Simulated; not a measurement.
# Si3B2: a trial structure relaxed, part 4 of 4

Where does Si3B2 go from the start given, Th3Ga2 type (P4/mbm, No. 127)?

DFT PBE, scalar-relativistic, plane waves, PAW.

### Step 7. Relaxation repeated (candidate A)

The input, input.yaml:

```yaml
crystal:
  lattice:
    - [5.2729090861, 0.0, 0.0]
    - [0.0, 5.2729090861, 0.0]
    - [0.0, 0.0, 4.1292316108]
  atoms:
    - { symbol: Si, position: [0.0, 0.0, 0.0] }
    - { symbol: Si, position: [0.5, 0.5, 0.0] }
    - { symbol: Si, position: [0.3250175529, 0.8250175529, 0.5] }
    - { symbol: Si, position: [0.1749824471, 0.3250175529, 0.5] }
    - { symbol: Si, position: [0.6749824471, 0.1749824471, 0.5] }
    - { symbol: Si, position: [0.8250175529, 0.6749824471, 0.5] }
    - { symbol: B, position: [0.3867800285, 0.8867800285, 0.0] }
    - { symbol: B, position: [0.1132199715, 0.3867800285, 0.0] }
    - { symbol: B, position: [0.6132199715, 0.1132199715, 0.0] }
    - { symbol: B, position: [0.8867800285, 0.6132199715, 0.0] }
basis:
  ecutwfc: 420
kpoints:
  mp_grid: { grid: [8, 8, 10] }
hamiltonian:
  xc: pbe
scf:
  occupations: { method: gaussian, width: 0.1 }
output:
  forces: true
  stress: true
  eigenvalues: true
relax:
  adjacent_minimum: "off"
  f_tol: 0.01
  max_steps: 80
  cell: { stress_tol: 0.05 }
```

Command:

```sh
$ dft run input.yaml --threads 1 --pin off --max-ram 2560MiB --backend cpu --events-out ev --progress --plain --runs-dir out
```

Standard output:

```text
Warning: RAYON_NUM_THREADS=1 ignored (pool sized by the plan → 1); use --threads N
Engine: dft, aarch64-unknown-linux-gnu
Pseudopotentials: kind: paw
Pseudopotential: Si, paw, valence charge 4, recommended cutoff 420 eV (normal), Si.paw
Pseudopotential: B, paw, valence charge 3, recommended cutoff 420 eV (normal), B.paw
Functional definition: PBE
  parameter kappa = 0.804
  parameter beta = 0.06672455060314922
  exchange = pbe_x(kappa = kappa, mu = beta*pi^2/3)
  correlation = pbe_c(beta = beta)
Crystal: 10 atoms, lattice volume = 114.807 Å³
Basis set: ecut = 420 eV, 2221 PW (Γ), exchange–correlation on 72×72×60 points (8 copies of the dense FFT grid, shifted against one another)
Bands: 28, of which v1, the nominal top of the filled ones, is band 18 counted from 1 (17 counted from 0)
Symmetry: 16 space group operations
Space group: P4/mbm (ITA 127), of the structure as read, at distance tolerance 4.9e-5 Å
k-points: 90 of 640
Non-local potential: Si, projectors of the file, l = 0: 2, l = 1: 2, l = 2: 2
Non-local potential: B, projectors of the file, l = 0: 2, l = 1: 2, l = 2: 1
PAW form: soft (Blöchl's): semilocal exchange-correlation on the pseudo side does not see the compensation charge
PAW one-centre angular grid: Si, 110 points (default); XC on 64 Gauss nodes
PAW one-centre angular grid: B, 110 points (default); XC on 64 Gauss nodes
Initial density: superposition of atomic densities (neutral atoms: chi_scale 0, normalization atom), corrected by the library's trained network
Initial wavefunctions: pseudopotential atomic-orbital guess
Functional: x = pbe(κ = 0.804, μ = 0.2195149727645171), c = pbe(β = 0.06672455060314922)
SCF iter   1: F=—  HF=-4433.470578 eV  |F-HF|=—  |Δ(HF+E_count)|=         —  Δρ=4.76e-3  dr2=5.83e-2  ethr=1.77e-3  ⟨swp⟩=7.3  Hψ=14055  notcnv=0  defer=25
preconditioner: auto → Kerker (q_TF=auto, 2.249 Å⁻¹)  [metal: Δε(μ)=0.051 eV  Ē_g=8.785 eV  σ=0.100 eV  W_gap=0.28  n_scr=18 (ndim 8)  ℏωp=20.8 eV  f_vac=0.000  D(μ)=2.13/eV (n_scr^D=10)]
SCF iter   2: F=—  HF=-4433.462504 eV  |F-HF|=—  |Δ(HF+E_count)|=   8.07e-3  Δρ=2.35e-3  dr2=1.16e-2  ethr=1.62e-4  ⟨swp⟩=1.0  Hψ=3240  notcnv=0  defer=29
SCF iter   3: F=—  HF=-4433.460662 eV  |F-HF|=—  |Δ(HF+E_count)|=   1.84e-3  Δρ=5.95e-4  dr2=5.07e-4  ethr=3.23e-5  ⟨swp⟩=2.3  Hψ=3564  notcnv=0  defer=29
SCF iter   4: F=—  HF=-4433.460564 eV  |F-HF|=—  |Δ(HF+E_count)|=   9.88e-5  Δρ=9.98e-5  dr2=1.19e-5  ethr=1.41e-6  ⟨swp⟩=2.3  Hψ=3615  notcnv=0  defer=29
SCF iter   5: F=—  HF=-4433.460549 eV  |F-HF|=—  |Δ(HF+E_count)|=   1.49e-5  Δρ=2.01e-5  dr2=4.18e-7  ethr=3.32e-8  ⟨swp⟩=2.1  Hψ=3903  notcnv=0  defer=29
SCF iter   6: F=-4433.460549 eV  HF=-4433.460549 eV  |F-HF|=1.56e-9  |Δ(HF+E_count)|=   1.07e-7  Δρ=2.50e-6  dr2=7.84e-9  ethr=2.78e-10  ⟨swp⟩=9.3  Hψ=11805  notcnv=0
SCF 1 converged in 6 iterations: F = -4433.460549 eV  dr2 = 7.84e-9
relax step   1: F+E_penalty+E_count = -4433.46054892 eV  Δ(F+E_penalty+E_count) = +0.000e0 eV  max|allowed force component| = 1.243e-2 eV/Å  Δτ_max = 0.0000 Å  P = +0.168 GPa  Ω = 114.807 Å³  (6 SCF iters, dr2 threshold 1.00e-7 eV, accepted)
Crystal: 10 atoms, lattice volume = 114.827 Å³
Basis set: ecut = 420 eV, 2237 PW (Γ), exchange–correlation on 72×72×60 points (8 copies of the dense FFT grid, shifted against one another)
Initial density: handed on by an earlier stage of this run
Initial wavefunctions: those handed on with the density
iter 1 solved again at ethr=1.28e-6 eV; its pass at ethr=3.10e-3 eV (dr2=4.62e-4 eV) is discarded
SCF iter   1: F=—  HF=-4433.466013 eV  |F-HF|=—  |Δ(HF+E_count)|=         —  Δρ=7.78e-4  dr2=5.83e-4  ethr=1.28e-6  ⟨swp⟩=2.4  Hψ=13358  notcnv=0
preconditioner: auto → Kerker (q_TF=auto, 2.249 Å⁻¹)  [metal: Δε(μ)=0.016 eV  Ē_g=8.765 eV  σ=0.100 eV  W_gap=0.09  n_scr=18 (ndim 8)  ℏωp=20.8 eV  f_vac=0.000  D(μ)=1.84/eV (n_scr^D=10)]
SCF iter   2: F=—  HF=-4433.465852 eV  |F-HF|=—  |Δ(HF+E_count)|=   1.61e-4  Δρ=4.43e-4  dr2=1.88e-4  ethr=1.28e-6  ⟨swp⟩=1.0  Hψ=2520  notcnv=0
SCF iter   3: F=-4433.465783 eV  HF=-4433.465783 eV  |F-HF|=2.66e-7  |Δ(HF+E_count)|=   6.88e-5  Δρ=2.74e-5  dr2=8.63e-7  ethr=2.78e-9  ⟨swp⟩=5.0  Hψ=13568  notcnv=0
SCF 2 converged in 3 iterations: F = -4433.465783 eV  dr2 = 8.63e-7
relax step   2: F+E_penalty+E_count = -4433.46578266 eV  Δ(F+E_penalty+E_count) = -5.234e-3 eV  max|allowed force component| = 7.615e-3 eV/Å  Δτ_max = 0.0014 Å  P = +0.188 GPa  Ω = 114.827 Å³  energy of the carried Pulay correction = -1.329e-5 eV  (3 SCF iters, dr2 threshold 1.00e-6 eV, accepted)
Crystal: 10 atoms, lattice volume = 114.972 Å³
iter 1 solved again at ethr=6.87e-7 eV; its pass at ethr=3.10e-3 eV (dr2=2.47e-4 eV) is discarded
SCF iter   1: F=—  HF=-4433.466534 eV  |F-HF|=—  |Δ(HF+E_count)|=         —  Δρ=4.50e-4  dr2=2.77e-4  ethr=6.87e-7  ⟨swp⟩=2.6  Hψ=13096  notcnv=0
preconditioner: auto → Kerker (q_TF=auto, 2.248 Å⁻¹)  [metal: Δε(μ)=0.017 eV  Ē_g=8.755 eV  σ=0.100 eV  W_gap=0.09  n_scr=18 (ndim 8)  ℏωp=20.8 eV  f_vac=0.000  D(μ)=1.80/eV (n_scr^D=6)]
SCF iter   2: F=—  HF=-4433.466446 eV  |F-HF|=—  |Δ(HF+E_count)|=   8.79e-5  Δρ=2.45e-4  dr2=7.12e-5  ethr=6.87e-7  ⟨swp⟩=1.0  Hψ=2520  notcnv=0
SCF iter   3: F=—  HF=-4433.466420 eV  |F-HF|=—  |Δ(HF+E_count)|=   2.54e-5  Δρ=3.10e-5  dr2=1.20e-6  ethr=1.98e-7  ⟨swp⟩=2.0  Hψ=4079  notcnv=0
SCF iter   4: F=-4433.466420 eV  HF=-4433.466420 eV  |F-HF|=1.07e-9  |Δ(HF+E_count)|=   3.49e-7  Δρ=6.36e-6  dr2=3.83e-8  ethr=2.78e-9  ⟨swp⟩=5.7  Hψ=10427  notcnv=0
SCF 3 converged in 4 iterations: F = -4433.466420 eV  dr2 = 3.83e-8
relax step   3: F+E_penalty+E_count = -4433.46642001 eV  Δ(F+E_penalty+E_count) = -6.374e-4 eV  max|allowed force component| = 6.851e-3 eV/Å  Δτ_max = 0.0002 Å  P = +0.028 GPa  Ω = 114.972 Å³  energy of the carried Pulay correction = -1.088e-4 eV  (4 SCF iters, dr2 threshold 1.00e-6 eV, accepted)
Initial wavefunctions: pseudopotential atomic-orbital guess (no wavefunctions were taken with the density)
iter 1 solved again at ethr=4.16e-7 eV; its pass at ethr=3.10e-3 eV (dr2=1.50e-4 eV) is discarded
SCF iter   1: F=—  HF=-4433.466514 eV  |F-HF|=—  |Δ(HF+E_count)|=         —  Δρ=1.25e-5  dr2=6.10e-8  ethr=4.16e-7  ⟨swp⟩=3.0  Hψ=19819  notcnv=0
eigensolver tolerance schedule: the retry pair's looser diagonalisation over-reported the residual by 2453.14 of it (diagonalisation noise at 0.49 of the residual, at the tolerance the schedule requests for it); recorded, not acted on — ethr = c·dr2/N_el stays at c = 1.0e-1
preconditioner: auto → Kerker (q_TF=auto, 2.248 Å⁻¹)  [metal: Δε(μ)=0.017 eV  Ē_g=8.755 eV  σ=0.100 eV  W_gap=0.09  n_scr=18 (ndim 8)  ℏωp=20.8 eV  f_vac=0.000  D(μ)=1.81/eV (n_scr^D=6)]
SCF iter   2: F=—  HF=-4433.466493 eV  |F-HF|=—  |Δ(HF+E_count)|=   2.13e-5  Δρ=6.93e-6  dr2=1.91e-8  ethr=1.70e-10  ⟨swp⟩=2.7  Hψ=4549  notcnv=0
SCF iter   3: F=—  HF=-4433.466493 eV  |F-HF|=—  |Δ(HF+E_count)|=   2.65e-8  Δρ=2.35e-6  dr2=3.30e-9  ethr=5.31e-11  ⟨swp⟩=1.2  Hψ=2754  notcnv=0
SCF iter   4: F=—  HF=-4433.466493 eV  |F-HF|=—  |Δ(HF+E_count)|=   2.45e-9  Δρ=4.33e-7  dr2=1.26e-10  ethr=9.17e-12  ⟨swp⟩=2.0  Hψ=4116  notcnv=0
SCF iter   5: F=-4433.466493 eV  HF=-4433.466493 eV  |F-HF|=0.00e0  |Δ(HF+E_count)|=  5.37e-11  Δρ=1.77e-7  dr2=2.49e-11  ethr=1.00e-12  ⟨swp⟩=5.3  Hψ=8303  notcnv=0
SCF 4 converged in 5 iterations: F = -4433.466493 eV  dr2 = 2.49e-11
relax step   4: F+E_penalty+E_count = -4433.46649310 eV  Δ(F+E_penalty+E_count) = -7.308e-5 eV  max|allowed force component| = 6.840e-3 eV/Å  Δτ_max = 0.0000 Å  P = +0.029 GPa  Ω = 114.972 Å³  stress off target by 3.96e-2 GPa  SCF on the basis re-selected at this cell (its energy is not comparable with the rows above)  (5 SCF iters)
basis re-selected at this cell: Δ(F+E_penalty+E_count) = -7.308e-5 eV, ΔP = +0.001 GPa vs the last step (what re-selecting the basis moved, of the pressure what is left beyond the Pulay correction that the steps carried, after the strain that the cell walked since its last selection, with what the two solves' SCF thresholds leave and, on support functions, any second-order correction that the steps lacked; it is no measure of the basis error at this ecutwfc). This SCF's stress stands 3.96e-2 GPa from its target on what of the cell is left free (relax.cell.stress_tol is 5.00e-2 GPa) and its largest allowed force component is 6.84e-3 eV/Å (relax.f_tol is 1.00e-2 eV/Å): within both
SCF converged after 5 iterations
Free energy (F): -4433.466493 eV
Harris-Foulkes:  -4433.466493 eV  (|F-HF|=0.00e0)
Internal energy: -4433.457452 eV  (E = F + TS)
E sigma→0 (E₀):  -4433.461972 eV
Entropy (-TS):   -0.009041 eV (-0.904 meV/atom)
Fermi energy:    10.275923 eV
--- Per-component energies (eV) ---
  E_band       = 162.595571
  E_kinetic    = 442.246472
  E_local      = -85.755874  (includes V_loc(G=0)·N_el)
  E_nonlocal   = 198.742847
  E_hartree    = 35.121007
  E_xc         = -464.024156
  E_vxc        = -439.205964  (∫ρ·V_xc dr)
  E_paw        = -3388.896654  (= ΣΔE_a)
  E_vpaw       = -23.673974  (= ΣTr[D̂ρ^β])
  E_aug_tail   = 0.000029  (compensation charges beyond the density's cutoff)
  E_ewald      = -1170.891122
  E_smearing   = -0.009041  (= −TS)
  E_closure    = 0.000000  (closes the sum)
  Σ components = -4433.466493   (vs F -4433.466493, Δ=0.00e0)
--- Forces (eV/Å), atoms counted from 1 ---
  atom   1  Si    -0.00000000     0.00000000     0.00000000
  atom   2  Si     0.00000000     0.00000000     0.00000000
  atom   3  Si    -0.00684016    -0.00684016     0.00000000
  atom   4  Si     0.00684016    -0.00684016     0.00000000
  atom   5  Si     0.00684016     0.00684016    -0.00000000
  atom   6  Si    -0.00684016     0.00684016    -0.00000000
  atom   7  B      0.00340166     0.00340166     0.00000000
  atom   8  B     -0.00340166     0.00340166     0.00000000
  atom   9  B     -0.00340166    -0.00340166    -0.00000000
  atom  10  B      0.00340166    -0.00340166    -0.00000000
  max |Σ_I F_I| component: 4.60e-17 eV/Å
--- Stress (GPa, compression-positive) ---
        0.039634      -0.000000       0.000000
       -0.000000       0.039634       0.000000
        0.000000       0.000000       0.006899
  P = ⅓ Tr σ = 0.0287 GPa (0.287 kbar)
--- Band table (eV; the first three rows and the last of 90) ---
  k-point 0: bands = ["-4.2951", "0.1670", "0.5684", "0.5684", "0.8141", "3.2991", "3.7330", "5.1490", "5.1490", "5.1550", "5.7738", "6.5811", "7.6111", "7.6111", "7.6489", "8.3630", "8.3630", "9.0494", "9.3820", "12.0132", "12.1649", "12.1649", "12.4401", "12.9305", "13.0209", "14.8780", "14.8780", "15.0292"]
  k-point 1: bands = ["-4.2158", "0.2387", "0.6450", "0.6450", "0.8849", "2.0556", "4.9984", "5.2162", "5.2162", "5.3261", "5.7687", "5.8656", "6.6397", "6.6397", "7.7484", "8.3903", "9.2362", "9.2362", "10.8240", "11.3221", "11.8532", "11.8532", "12.4810", "12.6418", "13.5347", "15.2993", "15.5132", "15.5132"]
  k-point 2: bands = ["-3.9786", "0.4534", "0.7543", "0.8738", "0.8738", "1.0919", "4.6922", "5.3436", "5.3959", "5.3959", "5.4642", "5.4642", "6.0611", "6.4563", "6.8497", "9.0811", "9.5677", "9.5677", "10.3285", "12.0669", "12.0669", "12.4964", "12.5364", "12.5949", "13.9972", "16.0484", "16.3520", "16.3520"]
  k-point 89: bands = ["-0.3138", "-0.3138", "-0.1132", "-0.1132", "0.0385", "0.0385", "0.9209", "0.9209", "7.4339", "7.4339", "7.9558", "7.9558", "8.0473", "8.0473", "9.4256", "9.4256", "9.8060", "9.8060", "10.6108", "10.6108", "11.9631", "11.9631", "12.2801", "12.2801", "13.7778", "13.7778", "15.7506", "15.7506"]
--- Relaxed structure (3 steps of the walk, 3 accepted, 1 SCFs on fresh bases) ---
  F+E_penalty+E_count = -4433.46649310 eV   max|allowed force component| = 6.840e-3 eV/Å   (the final SCF, on the basis selected at the relaxed cell)
  cell:  # Å, volume = 114.9716 Å³
    - [5.261361239835188, -1.2797945567585793e-33, -3.7610289014946e-33]
    - [-1.2797945567585793e-33, 5.261361239835188, -1.3581493255397167e-33]
    - [-3.0270866586222272e-33, -1.0635709881645663e-33, 4.153311027682164]
  atoms:
    - { symbol: Si, position: [-1.542130949133372e-21, -6.425545621388996e-21, -7.196616704924949e-36] }
    - { symbol: Si, position: [0.49999999999999994, 0.49999999999999994, -2.6326863642067196e-35] }
    - { symbol: Si, position: [0.3251674481698149, 0.8251674481698149, 0.5] }
    - { symbol: Si, position: [0.17483255183018503, 0.3251674481698149, 0.5] }
    - { symbol: Si, position: [0.674832551830185, 0.17483255183018503, 0.5] }
    - { symbol: Si, position: [0.8251674481698149, 0.674832551830185, 0.5] }
    - { symbol: B, position: [0.38667399159963295, 0.8866739915996329, -3.4525540900842503e-35] }
    - { symbol: B, position: [0.11332600840036705, 0.38667399159963295, 2.1589850114774867e-35] }
    - { symbol: B, position: [0.6133260084003669, 0.11332600840036705, 3.3250191105033066e-35] }
    - { symbol: B, position: [0.8866739915996329, 0.6133260084003669, -1.7308318657413606e-36] }
```

Wall time 66 s (1 thread of Arm Neoverse V2, shared host); peak memory 0.5 GiB.

Step by step:

```
step  E - E(step 1) (eV/cell)  largest force component (eV/Å)  pressure (GPa)  volume (Å³)
   1                   0.0000                          0.0124            0.17       114.81
   2                  -0.0052                          0.0076            0.19       114.83
   3                  -0.0059                          0.0069            0.03       114.97
   4                  -0.0059                          0.0068            0.03       114.97
```

Step 1 is the start. Step 4 repeats the geometry before it on a plane-wave basis chosen anew for that cell, so its energy need not be comparable with the rows above.

|  | before | after | change |
| --- | --- | --- | --- |
| a (Å) | 5.273 | 5.261 | -0.2 % |
| b (Å) | 5.273 | 5.261 | -0.2 % |
| c (Å) | 4.129 | 4.153 | +0.6 % |
| volume (Å³/atom) | 11.48 | 11.50 | +0.1 % |
| shortest distance (Å) | 1.689 | 1.686 | -0.1 % |
| space group (0.01 Å) | P4/mbm | P4/mbm | same |

Forces and stress were held to the start's 16 operations: a distortion of lower symmetry was not tested.

### Step 8. Variant: mixing.algorithm msr1, mixing.beta 0.3, mixing.ndim 2

input.yaml: that of step 7 with these lines changed.

```diff
@@ -24,6 +24,7 @@
   occupations: { method: gaussian, width: 0.1 }
+  mixing: { algorithm: msr1, beta: 0.3, ndim: 2 }
 output:
   forces: true
+  eigenvalues: true
   stress: true
-  eigenvalues: true
 relax:
```

Command:

```sh
$ dft run input.yaml --threads 1 --pin off --max-ram 2560MiB --backend cpu --events-out ev --progress --plain --runs-dir out
```

Standard output, shortened:

```text
Warning: RAYON_NUM_THREADS=1 ignored (pool sized by the plan → 1); use --threads N
[...]
[... 4 set-up lines as earlier in the session ...]
[...]
Crystal: 10 atoms, lattice volume = 114.807 Å³
[...]
    - { symbol: Si, position: [0.6748327864621464, 0.17483278646214642, 0.5] }
    - { symbol: Si, position: [0.8251672135378537, 0.6748327864621464, 0.5] }
    - { symbol: B, position: [0.386674399508899, 0.8866743995088989, -4.764228580970804e-35] }
    - { symbol: B, position: [0.113325600491101, 0.386674399508899, 5.65720117907241e-35] }
    - { symbol: B, position: [0.613325600491101, 0.113325600491101, 2.1590988819949645e-35] }
    - { symbol: B, position: [0.8866743995088989, 0.613325600491101, -3.088054563621208e-35] }
```

Run time: 59 s. Hardware: 1 thread of Arm Neoverse V2, shared host; peak memory 0.5 GiB.

| run | ending | energy change | pressure (GPa) | gap (eV) | force (eV/Å) | cycles | time |
| --- | --- | --- | --- | --- | --- | --- | --- |
| step 7 | converged | 0 | 0.0 | 0.00 | 0.01 | - | 66 s |
| variant | converged | 0.0 meV/atom | 0.0 | 0.00 | 0.01 | - | 59 s |

The changed mixing doesn't alter the result here (within 0.5 meV/atom).

### Step 9. Results

What follows sums up all 4 parts.

Formation energies count from the elements, computed with the same settings in runs not shown here.

Rows marked E are candidates relaxed earlier by the same steps.

| candidate | start | space group at the end | atoms | volume (Å³/atom) | energy above the lowest (meV/atom) | gap on the mesh (eV) | formation energy (eV/atom) |
| --- | --- | --- | --- | --- | --- | --- | --- |
| E1 | Ga3Ni2 type (P-3m1, No. 164) | P-3m1 | 5 | 12.17 | 0.0 | 0.00 | +0.499 |
| A | Th3Ga2 type (P4/mbm, No. 127) | P4/mbm | 10 | 11.50 | 6.4 | 0.00 | +0.505 |

**Reading.** The lowest is E1, in P-3m1; A follows 6 meV/atom higher. Other structures, not tried here, may lie lower. The lowest formation energy here, +0.50 eV/atom, is positive, so the elements lie lower than the structures tried; another structure of the compound can lie lower.
